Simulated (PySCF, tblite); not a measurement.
**C6H7ClGaN: geometry, infrared bands and NMR shifts**

Wanted: the infrared bands and NMR shifts of C6H7ClGaN (`C#C/C=[CH]/[Ga@-]([NH3+])([Cl])[C]#C`), by calculation.

Computed with tblite 0.8.0 and PySCF 2.14.0, with density-fitted response routines of our own, on a single molecule in the gas phase. Atoms are numbered from 0 throughout.

### Step 1. The molecule as given

16 atoms, charge 0, multiplicity 1; geometry from: force field or distance geometry start.

Bonds of the start (Å): C0–C1 1.22, C1–C2 1.42, C2–C3 1.34, C3–Ga4 1.98, Ga4–N5 1.91, Ga4–Cl6 2.21, Ga4–C7 1.95, C7–C8 1.20, C0–H9 1.05, C2–H10 1.08, C3–H11 1.07, N5–H12 1.04, N5–H13 1.04, N5–H14 1.05, C8–H15 1.07.

### Step 2. Relaxing the molecule with GFN2-xTB

Job settings and geometry (Å):

```
{"job": {"kind": "relax", "xc": "GFN2-xTB", "basis": "xTB"}, "charge": 0, "multiplicity": 1}
C      4.132000    -0.595700     0.259700
C      2.926400    -0.413200     0.287300
C      1.518600    -0.212400     0.344900
C      0.784200    -0.226300    -0.781500
Ga    -1.170400     0.049800    -0.711100
N     -1.980600    -1.289700     0.375900
Cl    -1.988400    -0.072900    -2.761800
C     -1.539300     1.815500     0.030000
C     -1.772000     2.896200     0.488700
H      5.165800    -0.747600     0.232900
H      1.032900    -0.032100     1.296800
H      1.244900    -0.415300    -1.734100
H     -1.741700    -2.235900     0.022100
H     -3.009200    -1.173600     0.373000
H     -1.627900    -1.194700     1.360400
H     -1.983000     3.856700     0.905400
```

Launch:

```sh
$ OMP_NUM_THREADS=1 python probes_run.py task.json out
```

The driver reads the jobs from task.json and runs them one after another.

What it wrote:

```text
step      E/eV     max force
  0    -678.50328    3.000
  1    -678.61121    4.561
  2    -678.83358    1.223
  3    -678.89352    2.839
  4    -678.94893    1.383
  5    -678.99318    0.700
  6    -679.02286    0.553
  7    -679.05750    0.679
  8    -679.06972    0.349
  9    -679.07608    0.244
 10    -679.08199    0.226
 11    -679.08727    0.250
 12    -679.09021    0.132
 13    -679.09215    0.155
 14    -679.09390    0.144
 15    -679.09537    0.135
 16    -679.09658    0.092
 17    -679.09786    0.108
 18    -679.09949    0.142
 19    -679.10120    0.151
 20    -679.10242    0.084
 21    -679.10322    0.073
 22    -679.10416    0.117
 23    -679.10571    0.189
 24    -679.10820    0.204
 25    -679.11137    0.198
 26    -679.11449    0.146
 27    -679.11694    0.129
 28    -679.11867    0.148
 29    -679.12041    0.123
 30    -679.12212    0.143
 31    -679.12348    0.112
 32    -679.12448    0.083
 33    -679.12536    0.086
 34    -679.12626    0.086
 35    -679.12719    0.095
 36    -679.12811    0.080
 37    -679.12908    0.086
 38    -679.13024    0.091
 39    -679.13167    0.114
 40    -679.13325    0.156
 41    -679.13467    0.109
 42    -679.13573    0.103
 43    -679.13638    0.113
 44    -679.13696    0.081
 45    -679.13756    0.074
 46    -679.13835    0.061
 47    -679.13867    0.064
 48    -679.13916    0.071
 49    -679.13971    0.090
 50    -679.14068    0.108
 51    -679.14182    0.099
 52    -679.14288    0.091
 53    -679.14366    0.093
 54    -679.14449    0.096
 55    -679.14580    0.135
 56    -679.14750    0.116
 57    -679.14848    0.185
 58    -679.14981    0.093
 59    -679.15036    0.071
 60    -679.15113    0.065
 61    -679.15167    0.075
 62    -679.15254    0.069
 63    -679.15292    0.054
 64    -679.15318    0.041
 65    -679.15344    0.031
 66    -679.15364    0.034
 67    -679.15377    0.029
 68    -679.15387    0.043
 69    -679.15401    0.046
 70    -679.15420    0.059
 71    -679.15443    0.047
 72    -679.15459    0.036
 73    -679.15468    0.021
 74    -679.15476    0.020
 75    -679.15484    0.029
 76    -679.15493    0.032
 77    -679.15503    0.023
 78    -679.15510    0.025
 79    -679.15517    0.023
 80    -679.15525    0.026
 81    -679.15533    0.028
 82    -679.15540    0.025
 83    -679.15544    0.019
 84    -679.15549    0.018
 85    -679.15556    0.027
 86    -679.15569    0.036
 87    -679.15584    0.033
 88    -679.15596    0.018
 89    -679.15602    0.020
 90    -679.15605    0.018
 91    -679.15610    0.020
 92    -679.15618    0.026
 93    -679.15634    0.034
 94    -679.15656    0.030
 95    -679.15680    0.042
 96    -679.15701    0.043
 97    -679.15719    0.036
 98    -679.15736    0.031
 99    -679.15760    0.040
100    -679.15792    0.052
101    -679.15819    0.033
102    -679.15835    0.029
103    -679.15843    0.025
104    -679.15849    0.047
105    -679.15857    0.028
106    -679.15867    0.026
107    -679.15876    0.025
108    -679.15883    0.026
109    -679.15893    0.028
110    -679.15906    0.038
111    -679.15920    0.026
112    -679.15925    0.015
113    -679.15928    0.009
```

Step by step: (not every step is listed)

| step | energy from step 0 (eV) | largest force (eV/Å) |
| --- | --- | --- |
| 0 | 0.0000 | 3.0002 |
| 1 | -0.1079 | 4.5608 |
| 2 | -0.3303 | 1.2234 |
| 3 | -0.3902 | 2.8393 |
| 4 | -0.4457 | 1.3825 |
| 5 | -0.4899 | 0.6996 |
| 6 | -0.5196 | 0.5533 |
| 7 | -0.5542 | 0.6790 |
| 8 | -0.5664 | 0.3494 |
| 18 | -0.5962 | 0.1424 |
| 28 | -0.6154 | 0.1482 |
| 38 | -0.6270 | 0.0906 |
| 48 | -0.6359 | 0.0715 |
| 58 | -0.6465 | 0.0934 |
| 68 | -0.6506 | 0.0427 |
| 78 | -0.6518 | 0.0248 |
| 88 | -0.6527 | 0.0183 |
| 98 | -0.6541 | 0.0307 |
| 108 | -0.6555 | 0.0256 |
| 109 | -0.6557 | 0.0280 |
| 110 | -0.6558 | 0.0383 |
| 111 | -0.6559 | 0.0263 |
| 112 | -0.6560 | 0.0151 |
| 113 | -0.6560 | 0.0092 |

Distances of close pairs at the start and the end, largest changes first:

```
   bond  before (Å)  after (Å)  change (Å)
 Ga4–N5       1.906      2.249      +0.344
Ga4–Cl6       2.211      2.096      -0.115
 N5–H14       1.050      1.017      -0.033
 C3–Ga4       1.975      2.005      +0.029
 Ga4–C7       1.950      1.974      +0.024
 N5–H12       1.038      1.018      -0.020
  C0–C1       1.220      1.202      -0.018
 N5–H13       1.035      1.019      -0.016
```

The next job starts from the end point, and lists it.

### Step 3. Vibrational analysis with GFN2-xTB

Job settings and geometry (Å):

```
{"job": {"kind": "ir", "xc": "GFN2-xTB", "basis": "xTB"}, "charge": 0, "multiplicity": 1}
C      4.150244    -0.618503     0.403954
C      3.010002    -0.266607     0.260209
C      1.664330     0.115779     0.082151
C      0.869435    -0.391806    -0.870354
Ga    -1.040325     0.206574    -0.987443
N     -2.063724    -1.306242     0.325647
Cl    -2.200783    -0.105229    -2.705309
C     -1.528493     1.748724     0.143438
C     -1.807270     2.767451     0.728549
H      5.149505    -0.911784     0.532725
H      1.287030     0.859486     0.780279
H      1.301268    -1.120783    -1.556759
H     -1.995414    -2.248333    -0.054283
H     -3.049354    -1.051196     0.363773
H     -1.698997    -1.309798     1.275298
H     -2.055053     3.641212     1.266716
```

What it wrote:

```text
mode    cm-1     km/mol
  1      32.4      4.59
  2      39.4      0.32
  3      67.2      5.93
  4      77.7      0.61
  5      79.8      0.06
  6      84.9      0.80
  7      99.2      3.07
  8     136.9      1.28
  9     145.1      1.85
 10     178.2      4.21
 11     212.9     35.72
 12     241.7     31.36
 13     255.1     22.85
 14     342.2      8.49
 15     347.2     12.71
 16     388.1     42.43
 17     389.9     24.50
 18     411.4    152.08
 19     442.4    119.55
 20     599.7     26.94
 21     609.6      3.35
 22     675.4     33.06
 23     678.0     27.56
 24     686.9     34.22
 25     725.9     14.01
 26     999.1     19.31
 27    1008.6      3.76
 28    1147.3      9.55
 29    1203.0    267.78
 30    1267.4      4.27
 31    1484.3     42.43
 32    1489.5     45.03
 33    1583.5     19.51
 34    2143.8     15.50
 35    2241.6      0.70
 36    2947.9     47.97
 37    2978.1     22.40
 38    3312.0      6.45
 39    3354.6     51.78
 40    3372.3     12.03
 41    3388.0      7.11
 42    3390.6      2.15
```

The strongest bands and the atoms that carry them (share of the mass-weighted mode):

```csv
cm⁻¹,km/mol,atoms
388,42.4,"H14 27 %, C1 19 %, C3 10 %"
411,152.1,"H13 22 %, Ga4 19 %, C1 15 %, H14 15 %"
442,119.5,"Ga4 30 %, C8 25 %, C7 24 %"
1203,267.8,"H13 28 %, H12 28 %, H14 28 %, N5 16 %"
1484,42.4,"H14 45 %, H12 41 %"
1490,45.0,"H13 55 %, H12 22 %, H14 18 %"
2948,48.0,H11 93 %
3355,51.8,"H13 61 %, H12 25 %, H14 11 %"
```

### Step 4. NMR shieldings: PBE0/pcSseg-1

Same as in step 3 but for these lines:

```diff
@@ -1,2 +1,2 @@
-{"job": {"kind": "ir", "xc": "GFN2-xTB", "basis": "xTB"}, "charge": 0, "multiplicity": 1}
+{"job": {"kind": "nmr", "xc": "PBE0", "basis": "pcSseg-1"}, "charge": 0, "multiplicity": 1}
 C      4.150244    -0.618503     0.403954
```

With the program's defaults for keys left out, this is: GIAO PBE0/pcSseg-1 NMR shielding, non-relativistic, gas phase.

What it wrote:

```text
coarse grid: 67240 points
cycle   1  E = -2671.4357389985  dE =  4.266e-01  |g| = 1.114e+00  |ddm| = 4.166e+00
cycle   2  E = -2671.3847626314  dE =  5.098e-02  |g| = 1.293e+00  |ddm| = 1.742e+00
cycle   3  E = -2671.5843018129  dE = -1.995e-01  |g| = 1.060e-01  |ddm| = 9.901e-01
cycle   4  E = -2671.5852867082  dE = -9.849e-04  |g| = 5.223e-02  |ddm| = 1.164e-01
cycle   5  E = -2671.5857506934  dE = -4.640e-04  |g| = 2.757e-02  |ddm| = 5.300e-02
cycle   6  E = -2671.5859451641  dE = -1.945e-04  |g| = 3.413e-03  |ddm| = 2.148e-02
cycle   7  E = -2671.5859475697  dE = -2.406e-06  |g| = 1.393e-03  |ddm| = 3.827e-03
final grid: 140880 points
cycle   8  E = -2671.5859137931  dE =  1.073e-06  |g| = 2.483e-03  |ddm| = 3.861e-03
cycle   9  E = -2671.5859090992  dE =  4.694e-06  |g| = 4.894e-03  |ddm| = 5.950e-03
cycle  10  E = -2671.5859153530  dE = -6.254e-06  |g| = 4.097e-04  |ddm| = 3.989e-03
cycle  11  E = -2671.5859153942  dE = -4.121e-08  |g| = 9.147e-05  |ddm| = 3.618e-04
cycle  12  E = -2671.5859153963  dE = -2.105e-09  |g| = 1.019e-05  |ddm| = 8.253e-05
cycle  13  E = -2671.5859153964  dE = -1.364e-11  |g| = 3.549e-06  |ddm| = 1.007e-05
converged SCF energy = -2671.5859153964

GIAO shielding tensors (ppm)
atom      isotropic    diamagn.    paramagn.     s11        s22        s33       span
  0 C       97.627     257.452    -159.825     44.312     50.340    198.230    153.918
  1 C       98.658     250.740    -152.081     -6.255      1.405    300.826    307.081
  2 C       50.311     257.808    -207.497    -68.584     62.495    157.023    225.608
  3 C       24.158     258.769    -234.611    -98.717      8.279    162.913    261.629
  4 Ga    1487.896    2637.043   -1149.147   1280.303   1533.086   1650.299    369.996
  5 N      225.662     316.249     -90.588    217.891    225.207    233.887     15.996
  6 Cl    1000.228    1148.085    -147.857    921.208   1025.343   1054.133    132.924
  7 C       91.106     266.156    -175.050     -9.475     -7.411    290.204    299.679
  8 C       86.064     260.406    -174.342     -3.954     -0.334    262.480    266.434
  9 H       28.853      33.680      -4.827     24.950     25.261     36.347     11.397
 10 H       25.077      32.209      -7.132     20.875     23.622     30.734      9.859
 11 H       24.311      31.271      -6.960     20.372     23.798     28.762      8.390
 12 H       29.874      28.829       1.045     24.041     26.003     39.577     15.536
 13 H       29.653      27.580       2.073     24.055     26.471     38.433     14.378
 14 H       29.905      30.591      -0.686     23.784     26.123     39.809     16.025
 15 H       30.105      33.109      -3.004     24.263     24.654     41.396     17.133
```

Wall time 89 s (1 thread of Arm Neoverse N1, shared host); peak memory 0.92 GiB.

The references, computed at this level on geometries of the same kind, shield at (ppm): 1H TMS 31.72, 13C TMS 186.9, 15N NH3 267.7, 35Cl HCl 950. Their shielding less the atom's gives the shift. The references are single molecules in the gas phase, so shifts against H2O, NH3, PH3, H3PO4 or CFCl3 are not on the usual liquid scales and can be off by tens of ppm. Atoms listed in one row are averaged.

```csv
atoms,environment,σ (ppm),δ (ppm)
C3,alkene CH,24.2,162.8
C2,alkene CH,50.3,136.6
C8,terminal alkyne carbon,86.1,100.9
C7,alkyne carbon,91.1,95.8
C0,terminal alkyne carbon,97.6,89.3
C1,alkyne carbon,98.7,88.3
H11,hydrogen on an alkene CH,24.31,7.41
H10,hydrogen on an alkene CH,25.08,6.64
H9,hydrogen on a terminal alkyne carbon,28.85,2.86
"H12, H13, H14",hydrogen on a donor nitrogen of a Lewis adduct,29.81,1.91
H15,hydrogen on a terminal alkyne carbon,30.10,1.61
Ga4,"Ga bonded to 2 C, Cl, N",1488,–
N5,donor nitrogen of a Lewis adduct,225.7,42.1
Cl6,chlorine bonded to Ga,1000,-50
```

Charges from the same density, by scheme (e):

```csv
atoms,Mulliken,IAO,Hirshfeld,ESP fit
C0,-0.36,-0.24,-0.11,-0.45
C1,0.33,-0.02,-0.04,0.05
C2,-0.20,-0.14,-0.04,-0.03
C3,-0.47,-0.41,-0.16,-0.36
Ga4,1.15,0.72,0.40,0.60
N5,-0.49,-0.60,-0.18,-0.87
Cl6,-0.43,-0.34,-0.24,-0.32
C7,-0.25,-0.33,-0.21,-0.21
C8,-0.28,-0.22,-0.12,-0.39
```

Mayer bond orders: C0–C1 2.37, C1–C2 1.11, C2–C3 1.80, C3–Ga4 0.77, Ga4–N5 0.30, Ga4–Cl6 0.89, Ga4–C7 0.68, C7–C8 2.69.

### Step 5. What came out

```
                                                              quantity                                      value
                             strongest single infrared mode (GFN2-xTB)                      1203 cm⁻¹, 268 km/mol
                                          zero-point energy (GFN2-xTB)                              64.7 kcal/mol
                                13C shifts against TMS (PBE0/pcSseg-1)  162.8, 136.6, 100.9, 95.8, 89.3, 88.3 ppm
1H shifts against TMS (PBE0/pcSseg-1, means over atoms taken as alike)           7.41, 6.64, 2.86, 1.91, 1.61 ppm
                                15N shifts against NH3 (PBE0/pcSseg-1)                                   42.1 ppm
                               35Cl shifts against HCl (PBE0/pcSseg-1)                                    -50 ppm
                                      shieldings of Ga (PBE0/pcSseg-1)                             Ga4 1487.9 ppm
```

The optimisation took 113 steps and gained 0.656 eV; among the close pairs (by a distance rule), Ga4–N5 changed most, from 1.906 to 2.249 Å. No mode is imaginary among the 42: a minimum at this level. The strongest single mode, at 1203 cm⁻¹, moves mainly H13, H12 and H14. Unscaled tight-binding wavenumbers are off by several per cent, some by more. Its intensities can rank the bands wrongly. At PBE0/pcSseg-1: The widest tensor belongs to Ga4: span 370 ppm, with a paramagnetic part of -1149 ppm. Spin-orbit coupling is left out, which matters for shieldings and couplings at and beside the heavy atoms.
